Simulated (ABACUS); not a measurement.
# Hf2Pd2Se2Br2O3 (Cm) in ABACUS: notebook, part 3 of 3

ABACUS 3.10.1.

## 4. Single point, PBE, spin-orbit coupling, no magnetisation

Input file INPUT:

```
INPUT_PARAMETERS
suffix              Hf2Pd2Se2Br2O3
calculation         scf
basis_type          lcao
pseudo_dir          ./
orbital_dir         ./
symmetry            0
dft_functional      pbe
ecutwfc             100
pseudo_rcut         7
nspin               4
nbands              162
ks_solver           genelpa
smearing_method     fd
smearing_sigma      0.00367493
scf_thr             1e-07
scf_nmax            100
mixing_type         broyden
mixing_beta         0.4
cal_force           1
cal_stress          1
noncolin            0
lspinorb            1
out_mul             1
out_chg             1
```

Input file STRU:

```
ATOMIC_SPECIES
Hf 178.4900 Hf.upf
Pd 106.4200 Pd.upf
Se 78.9710 Se.upf
Br 79.9040 Br.upf
O 15.9990 O.upf

NUMERICAL_ORBITAL
Hf_confined-atom_8au_3s2p2d1f.orb
Pd_confined-atom_7au_3s2p2d1f.orb
Se_confined-atom_7au_2s2p2d.orb
Br_confined-atom_7au_2s2p1d.orb
O_confined-atom_6au_2s2p1d.orb

LATTICE_CONSTANT
1.8897261246

LATTICE_VECTORS
7.5866600000 -1.7097100000 -1.1757600000
7.5866600000 1.7097100000 -1.1757600000
-2.0244600000 0.0000000000 13.0515500000

ATOMIC_POSITIONS
Cartesian

Hf
0.0
2
14.2165288424 0.0000000000 -1.4206283808 1 1 1
8.6261760682 0.0000000000 2.2690837439 1 1 1

Pd
0.0
2
1.6873131496 0.0000000000 6.2301995580 1 1 1
3.3945426030 0.0000000000 8.9390035113 1 1 1

Se
0.0
2
12.2826516588 0.0000000000 8.8683198466 1 1 1
10.7951747212 0.0000000000 5.8168222368 1 1 1

Br
0.0
2
8.8068879220 0.0000000000 -0.7891188440 1 1 1
3.1532156182 0.0000000000 3.1608316097 1 1 1

O
0.0
3
8.2057795090 0.0000000000 4.0943455133 1 1 1
5.7020957236 0.0000000000 0.0464191602 1 1 1
0.0206599834 0.0000000000 2.8206420907 1 1 1
```

Input file KPT:

```
K_POINTS
0
Gamma
5 5 1 0 0 0
```

Potentials or basis: PseudoDojo NC FR 0.4 PBE standard, DZP LCAO (the cutoffs set its grid).

On the command line:

```
$ OMP_NUM_THREADS=1 mpirun -np 8 abacus > log
```

running log:

```text
ABACUS v3.10.1

               Atomic-orbital Based Ab-initio Computation at UStc

 ------------------------------------------------------------------------------------

 READING GENERAL INFORMATION
                           global_out_dir = OUT.Hf2Pd2Se2Br2O3/
                           global_in_card = INPUT
                               pseudo_dir = ./
                              orbital_dir = ./
                                    DSIZE = 8
                                    GSIZE = 1

 READING UNITCELL INFORMATION
                                    ntype = 5
                  lattice constant (Bohr) = 1.88973
              lattice constant (Angstrom) = 1

 READING ATOM TYPE 1
                               atom label = Hf
                      L=0, number of zeta = 3
                      L=1, number of zeta = 2
                      L=2, number of zeta = 2
                      L=3, number of zeta = 1
             number of atom for this type = 2
               magnetization of element 1 = [ 0, 0, 0 ]

 READING ATOM TYPE 2
                               atom label = Pd
                      L=0, number of zeta = 3
                      L=1, number of zeta = 2
                      L=2, number of zeta = 2
                      L=3, number of zeta = 1
             number of atom for this type = 2
               magnetization of element 2 = [ 0, 0, 0 ]

[... 1582 lines left out ...]
                        Pd1         0.0000000000         0.0000000000         0.0000000000
                        Pd2         0.0000000000         0.0000000000         0.0000000000
                        Se1         0.0000000000         0.0000000000         0.0000000000
                        Se2         0.0000000000         0.0000000000         0.0000000000
                        Br1         0.0000000000         0.0000000000         0.0000000000
                        Br2         0.0000000000         0.0000000000         0.0000000000
                         O1         0.0000000000         0.0000000000         0.0000000000
                         O2         0.0000000000         0.0000000000         0.0000000000
                         O3         0.0000000000         0.0000000000         0.0000000000
-------------------------------------------------------------------------------------------

-------------------------------------------------------------------------------------------
       Total Magnetism (uB)       Magnitude (uB)       Polar (degree)     Azimuth (degree)
-------------------------------------------------------------------------------------------
                        Hf1         0.0000000000                 -nan         0.0000000000
                        Hf2         0.0000000000                 -nan         0.0000000000
                        Pd1         0.0000000000                 -nan         0.0000000000
                        Pd2         0.0000000000                 -nan         0.0000000000
                        Se1         0.0000000000                 -nan         0.0000000000
                        Se2         0.0000000000                 -nan         0.0000000000
                        Br1         0.0000000000                 -nan         0.0000000000
                        Br2         0.0000000000                 -nan         0.0000000000
                         O1         0.0000000000                 -nan         0.0000000000
                         O2         0.0000000000                 -nan         0.0000000000
                         O3         0.0000000000                 -nan         0.0000000000
-------------------------------------------------------------------------------------------

 correction force for each atom along direction 1 is 5.36281e-07
 correction force for each atom along direction 2 is 1.28060e-14
 correction force for each atom along direction 3 is -7.13001e-08
------------------------------------------------------------------------------------------
 TOTAL-FORCE (eV/Angstrom)
------------------------------------------------------------------------------------------
                       Hf1         0.1602252812         0.0000000000        -0.1404872853
                       Hf2         0.0973186681         0.0000000000         0.0180494987
                       Pd1        -0.3959126520         0.0000000000        -0.3034954414
                       Pd2        -0.2635886557         0.0000000000         0.1092481604
                       Se1         0.3447632451         0.0000000000         0.2740250473
                       Se2         0.3892321764         0.0000000000        -0.0901449498
                       Br1        -0.0373164301         0.0000000000        -0.0030736656
                       Br2         0.0136762063         0.0000000000        -0.0001867403
                        O1        -0.0800578456         0.0000000000         0.0442913493
                        O2        -0.1285545617         0.0000000000         0.0388614214
                        O3        -0.0997854320         0.0000000000         0.0529126053
------------------------------------------------------------------------------------------

----------------------------------------------------------------
 TOTAL-STRESS (KBAR)
----------------------------------------------------------------
         4.1566201935        -0.0000000001         2.0737420279
        -0.0000000001         9.0446486282        -0.0000000000
         2.0737420279        -0.0000000000         1.6104666109
----------------------------------------------------------------
 TOTAL-PRESSURE: 4.937245 KBAR

 --------------------------------------------
 !FINAL_ETOT_IS -19258.9489868874698004 eV
 --------------------------------------------
```

mulliken.txt:

```text
 0
CALCULATE THE MULLIkEN ANALYSIS FOR EACH ATOM
 Total charge:	124
Decomposed Mulliken populations
0                             Zeta of Hf              Spin 1              Spin 2              Spin 3              Spin 4
s                                      0              1.9848              0.0000              0.0000              0.0000
s                                      1              0.4772              0.0000              0.0000              0.0000
s                                      2              0.0164              0.0000              0.0000              0.0000
SUM OVER M+Zeta                                       2.4784              0.0000              0.0000              0.0000
[... 184 lines left out ...]
pz                                     0              1.4474              0.0000              0.0000              0.0000
px                                     0              1.5408              0.0000              0.0000              0.0000
py                                     0              1.2848              0.0000              0.0000              0.0000
SUM OVER M                                            4.2729              0.0000              0.0000              0.0000
pz                                     1              0.0059              0.0000              0.0000              0.0000
px                                     1              0.0033              0.0000              0.0000              0.0000
py                                     1              0.0075              0.0000              0.0000
```

It took 84 s on 8 MPI ranks of Intel Xeon 6975P-C (Granite Rapids), shared host; peak memory 4 GiB.

What came out:

* Free energy: -19258.9490 eV
* Pressure: 0.5 GPa
* Largest force: 0.499 eV/Å
* Band gap on the k mesh: 0.59 eV, direct
* Mulliken charges: Hf +1.01, +0.98; Pd +0.52, +0.41; Se -0.39, -0.36; Br -0.26, -0.24; O -0.57, -0.52, -0.58 e

Forces on the atoms (eV/Å):
```
Hf   0.160  0.000 -0.140
Hf   0.097  0.000  0.018
Pd  -0.396  0.000 -0.303
Pd  -0.264  0.000  0.109
Se   0.345  0.000  0.274
Se   0.389  0.000 -0.090
Br  -0.037  0.000 -0.003
Br   0.014  0.000  0.000
O   -0.080  0.000  0.044
O   -0.129  0.000  0.039
O   -0.100  0.000  0.053
```

Caveat: the k mesh is coarse (spacing up to 0.50 Å⁻¹), so the values aren't converged; the atomic orbitals were generated for these runs and aren't a published set; Mulliken charges move with the basis; this set's palladium file may shift the pressure by some GPa; an odd mesh through Γ misses points on the zone boundary, where band edges often lie; the basis of atomic orbitals isn't converged, which shifts pressures, moduli and gaps.

## 5. Summary

| level | potentials or basis | spin | cutoff (eV) | radial cutoff of the potentials (pseudo_rcut) | SCF threshold on the density | eigensolver | mixing share | symmetry key | gap on the mesh (eV) | pressure (GPa) | largest force (eV/Å) |
| --- | --- | --- | --- | --- | --- | --- | --- | --- | --- | --- | --- |
| PBEsol | GBRV ultrasoft 1.5 PBE, plane waves | off | 544 | 10 bohr | 1e-08 | dav | 0.7 | 1 | 0.61 | -2.5 | 0.36 |
| PBE | PseudoDojo NC FR 0.4 PBE standard, DZP LCAO (the cutoffs set its grid) | off | 1361 | 7 bohr | 1e-07 | genelpa | 0.7 | 1 | 0.64 | 0.3 | 0.48 |
| PBE | PseudoDojo NC FR 0.4 PBE standard, DZP LCAO (the cutoffs set its grid) | SOC, no magnetisation | 1361 | 7 bohr | 1e-07 | genelpa | 0.4 | 0 | 0.59 | 0.5 | 0.50 |

Alike in all rows: task single point; cell as given; k mesh 5 × 5 × 1; smearing fermi-dirac 0.05 eV; the mesh is coarse, so values aren't converged.

Caveats: all runs use coarse meshes; an odd mesh through Γ misses points on the zone boundary, where band edges often lie; spin-orbit coupling is left out, which moves the levels of the heavy elements (some runs); the atomic orbitals were generated for these runs and aren't a published set (some runs); this set's palladium file may shift the pressure by some GPa (some runs); the basis of atomic orbitals isn't converged, which shifts pressures, moduli and gaps (some runs); there are fewer bands than atomic start orbitals, so a level may be missed at k points of high symmetry (some runs); the potentials were made for another functional, which shifts forces and pressure (some runs).

Total energies depend on the potentials used, so only differences within one code and one set of settings carry meaning.
